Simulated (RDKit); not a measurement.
# C3H4BrCl (SMILES C/C(Cl)=C\Br) at 3 levels

We compute a comparison of 3 runs (MMFF94, UFF, extended Hückel) of C3H4BrCl. 

Program for the calculation: RDKit 2026.09.1.

1 further run of the same task is left out (set aside as unsound or not needed).

### 1 The molecule

C3H4BrCl has 9 atoms, charge 0, and is taken as a singlet. SMILES: `C/C(Cl)=C\Br`. The coordinates come from a GFN2-xTB relaxation.

Bond lengths: C1–C2 1.491 Å, C2–Cl3 1.732 Å, C2–C4 1.326 Å, C4–Br5 1.885 Å, C1–H6 1.090 Å, C1–H7 1.086 Å, C1–H8 1.090 Å, C4–H9 1.076 Å. Some angles: C1–C2–Cl3 116.6°, C1–C2–C4 125.5°, Cl3–C2–C4 117.9°, C2–C4–Br5 121.2°, C2–C1–H6 110.1°, C2–C1–H7 110.8°, C2–C1–H8 110.1°, C2–C4–H9 124.7°, Br5–C4–H9 114.1°, H6–C1–H7 109.0°.

### 2 A single-point energy at MMFF94 (run 1)

mol.sdf reads:

```

     RDKit          3D

  9  8  0  0  0  0  0  0  0  0999 V2000
   -0.1124   -0.5708   -0.9888 C   0  0  0  0  0  0  0  0  0  0  0  0
    0.4937   -0.0311    0.2618 C   0  0  0  0  0  0  0  0  0  0  0  0
    2.1363   -0.4773    0.5821 Cl  0  0  0  0  0  0  0  0  0  0  0  0
   -0.1183    0.7542    1.1383 C   0  0  0  0  0  0  0  0  0  0  0  0
   -1.9056    1.2962    0.8809 Br  0  0  0  0  0  0  0  0  0  0  0  0
   -0.4252    0.2480   -1.6367 H   0  0  0  0  0  0  0  0  0  0  0  0
    0.5971   -1.1943   -1.5240 H   0  0  0  0  0  0  0  0  0  0  0  0
   -0.9972   -1.1615   -0.7513 H   0  0  0  0  0  0  0  0  0  0  0  0
    0.3315    1.1367    2.0377 H   0  0  0  0  0  0  0  0  0  0  0  0
  2  1  1  0
  3  2  1  0
  4  2  2  0
  5  4  1  0
  6  1  1  0
  7  1  1  0
  8  1  1  0
  9  4  1  0
M  END
$$$$
```

job.py reads:

```python
import json
import numpy as np
from rdkit import Chem
from rdkit.Chem import AllChem

m = Chem.MolFromMolFile("mol.sdf", removeHs=False)
symbols = [a.GetSymbol() for a in m.GetAtoms()]
start = m.GetConformer().GetPositions().copy()

props = AllChem.MMFFGetMoleculeProperties(m, mmffVariant="MMFF94")
ff = AllChem.MMFFGetMoleculeForceField(m, props)
e = ff.CalcEnergy()
g = np.array(ff.CalcGrad()).reshape(-1, 3)
print(f"MMFF94 energy {e:.5f} kcal/mol, gradient norm {np.linalg.norm(g):.4f} kcal/mol/angstrom")
print("atom  type  charge   gradient")
for i, a in enumerate(symbols):
    print(f"{a:<2}{i + 1:<3} {props.GetMMFFAtomType(i):4d} {props.GetMMFFPartialCharge(i):8.4f}  " + " ".join(f"{c:9.4f}" for c in g[i]))
names = ["Bond", "Angle", "StretchBend", "Oop", "Torsion", "VdW", "Ele"]
terms = []
for name in names:
    for other in names:
        getattr(props, f"SetMMFF{other}Term")(other == name)
    terms.append(AllChem.MMFFGetMoleculeForceField(m, props).CalcEnergy())
    print(f"{name:<12} {terms[-1]:11.5f} kcal/mol")
json.dump(dict(symbols=symbols, start=start.tolist(), energy=e, gradient=g.tolist(), charges_other=[props.GetMMFFPartialCharge(i) for i in range(len(symbols))], atom_types=[str(props.GetMMFFAtomType(i)) for i in range(len(symbols))], energy_term_names=names, energy_terms=terms), open("results.json", "w"))
```

The run is started by

```sh
$ python job.py
```

Log:

```text
MMFF94 energy 4.99698 kcal/mol, gradient norm 39.7002 kcal/mol/angstrom
atom  type  charge   gradient
C 1      1   0.1382    -1.6509   -2.5408   -5.0085
C 2      2   0.0018   -16.3019    6.8369    0.8317
Cl3     12  -0.1400    -0.8374    1.7858    2.3834
C 4      2  -0.0400    28.5640   -8.3954    4.4434
Br5     13  -0.1100    -6.2784   -4.0766  -10.4608
H 6      5   0.0000    -1.8463   -1.2928    5.2526
H 7      5   0.0000    -0.8433    4.1974    5.9391
H 8      5   0.0000     0.8382    5.6356    1.1120
H 9      5   0.1500    -1.6440   -2.1500   -4.4930
Bond             0.35974 kcal/mol
Angle            0.53360 kcal/mol
StretchBend     -0.05266 kcal/mol
Oop              0.00000 kcal/mol
Torsion          0.15029 kcal/mol
VdW              4.68220 kcal/mol
Ele             -0.67619 kcal/mol
```

Run time: 0.2 s. Hardware: 1 thread of Arm Neoverse V1, shared host.

### 3 The energy at UFF (run 2)

mol.xyz reads:

```xyz
9

C     -0.112380    -0.570840    -0.988840
C      0.493700    -0.031080     0.261750
Cl     2.136320    -0.477280     0.582140
C     -0.118340     0.754160     1.138280
Br    -1.905550     1.296220     0.880860
H     -0.425250     0.247970    -1.636680
H      0.597120    -1.194300    -1.523960
H     -0.997150    -1.161540    -0.751270
H      0.331540     1.136700     2.037710
```

ff.py reads:

```python
import json
import numpy as np
from rdkit import Chem
from rdkit.Chem import AllChem
from rdkit.Chem import rdDetermineBonds

mol = Chem.MolFromXYZFile("mol.xyz")
rdDetermineBonds.DetermineBonds(mol, charge=0)
print("perceived SMILES:", Chem.MolToSmiles(Chem.RemoveHs(mol)))
symbols = [a.GetSymbol() for a in mol.GetAtoms()]
start = mol.GetConformer().GetPositions().copy()

ff = AllChem.UFFGetMoleculeForceField(mol)
e = ff.CalcEnergy()
g = np.array(ff.CalcGrad()).reshape(-1, 3)
print(f"UFF energy {e:.5f} kcal/mol, gradient norm {np.linalg.norm(g):.4f} kcal/mol/angstrom")
json.dump(dict(symbols=symbols, start=start.tolist(), energy=e, gradient=g.tolist()), open("results.json", "w"))
```

The run is started by

```sh
$ python ff.py
```

Log:

```text
perceived SMILES: C/C(Cl)=C\Br
UFF energy 4.87085 kcal/mol, gradient norm 59.7971 kcal/mol/angstrom
```

Wall time 0.2 s (1 thread of Arm Neoverse V1, shared host).

### 4 Energy and one-electron properties at extended Hückel (run 3)

mol.xyz is that of step 3.

run.py reads:

```python
import json
import numpy as np
from rdkit import Chem
from rdkit.Chem import AllChem
from rdkit.Chem import rdDetermineBonds
from rdkit.Chem import rdEHTTools

m = Chem.MolFromXYZFile("mol.xyz")
symbols = [a.GetSymbol() for a in m.GetAtoms()]
start = m.GetConformer().GetPositions().copy()

ok, res = rdEHTTools.RunMol(m, keepOverlapAndHamiltonianMatrices=True)
if not ok:
    raise RuntimeError("the extended Hueckel run failed")
eps = np.array(res.GetOrbitalEnergies())
nel = res.numElectrons
homo = (nel + 1) // 2 - 1
print(f"{res.numOrbitals} orbitals, {nel} valence electrons, sum of one-electron energies {res.totalEnergy:.4f} eV")
for i in range(max(0, homo - 8), min(len(eps), homo + 4)):
    print(f"{i + 1:4d} {eps[i]:10.4f} eV", "(HOMO)" if i == homo else "(LUMO)" if i == homo + 1 else "")
q = np.array(res.GetAtomicCharges())
print("Mulliken charges:", " ".join(f"{a}{i + 1}={c:+.3f}" for i, (a, c) in enumerate(zip(symbols, q))))
op = res.GetReducedOverlapPopulationMatrix()
pairs = [(k, i, op[i * (i + 1) // 2 + k]) for i in range(len(symbols)) for k in range(i) if abs(op[i * (i + 1) // 2 + k]) > 0.1]
print("reduced overlap populations above 0.1")
for k, i, p in pairs:
    print(f"  {symbols[k]}{k + 1}-{symbols[i]}{i + 1} {p:7.3f}")
json.dump(dict(symbols=symbols, start=start.tolist(), energy=res.totalEnergy * 23.060548, homo=eps[homo], lumo=eps[homo + 1] if homo + 1 < len(eps) else None, orbital_energies=eps.round(4).tolist(), charges_mulliken=q.tolist(), bond_orders=[[k + 1, i + 1, round(p, 4)] for k, i, p in pairs], nel=nel), open("results.json", "w"))
```

The run is started by

```sh
$ python run.py
```

Log:

```text
24 orbitals, 30 valence electrons, sum of one-electron energies -520.7082 eV
   7   -15.8457 eV
   8   -15.2024 eV
   9   -14.6958 eV
  10   -14.5392 eV
  11   -13.6739 eV
  12   -13.6583 eV
  13   -13.0855 eV
  14   -12.5423 eV
  15   -11.5026 eV (HOMO)
  16    -7.0395 eV (LUMO)
  17     0.9724 eV
  18     4.8610 eV
Mulliken charges: C1=-0.071 C2=+0.261 Cl3=-0.108 C4=-0.134 Br5=-0.063 H6=+0.031 H7=+0.021 H8=+0.030 H9=+0.034
reduced overlap populations above 0.1
  C1-C2   0.796
  C1-Cl3  -0.103
  C2-Cl3   0.721
  C2-C4   1.307
  Cl3-C4  -0.134
  C4-Br5   0.668
  C1-H6   0.783
  C1-H7   0.799
  C1-H8   0.783
  C4-H9   0.804
```

Run time: 0.2 s. Hardware: 1 thread of Arm Neoverse V1, shared host.

Atomic charges (e):

| atom | Mulliken |
| --- | --- |
| C1 | -0.071 |
| C2 | +0.261 |
| Cl3 | -0.108 |
| C4 | -0.134 |
| Br5 | -0.063 |
| H6 | +0.031 |
| H7 | +0.021 |
| H8 | +0.030 |
| H9 | +0.034 |

### 5 The series

| run | level | task | energy (Eh) | largest force (eV/Å) | wall time |
| --- | --- | --- | --- | --- | --- |
| 1 | MMFF94 | energy | 0.007963 | 1.305 | 0.2 s |
| 2 | UFF | energy | 0.007762 | 1.289 | 0.2 s |
| 3 | extended Hückel | properties | -19.135673 | – | 0.2 s |

### 6 Results

```
                      quantity         value
run 3: sum of orbital energies  -19.13567 Eh
            run 3: HOMO energy     -11.50 eV
            run 3: LUMO energy      -7.04 eV
          run 3: HOMO–LUMO gap       4.46 eV
```

**Reading.** Force-field and semi-empirical energies have zeros of their own, so their totals don't compare. All runs together took 0.6 s, the longest 0.2 s.
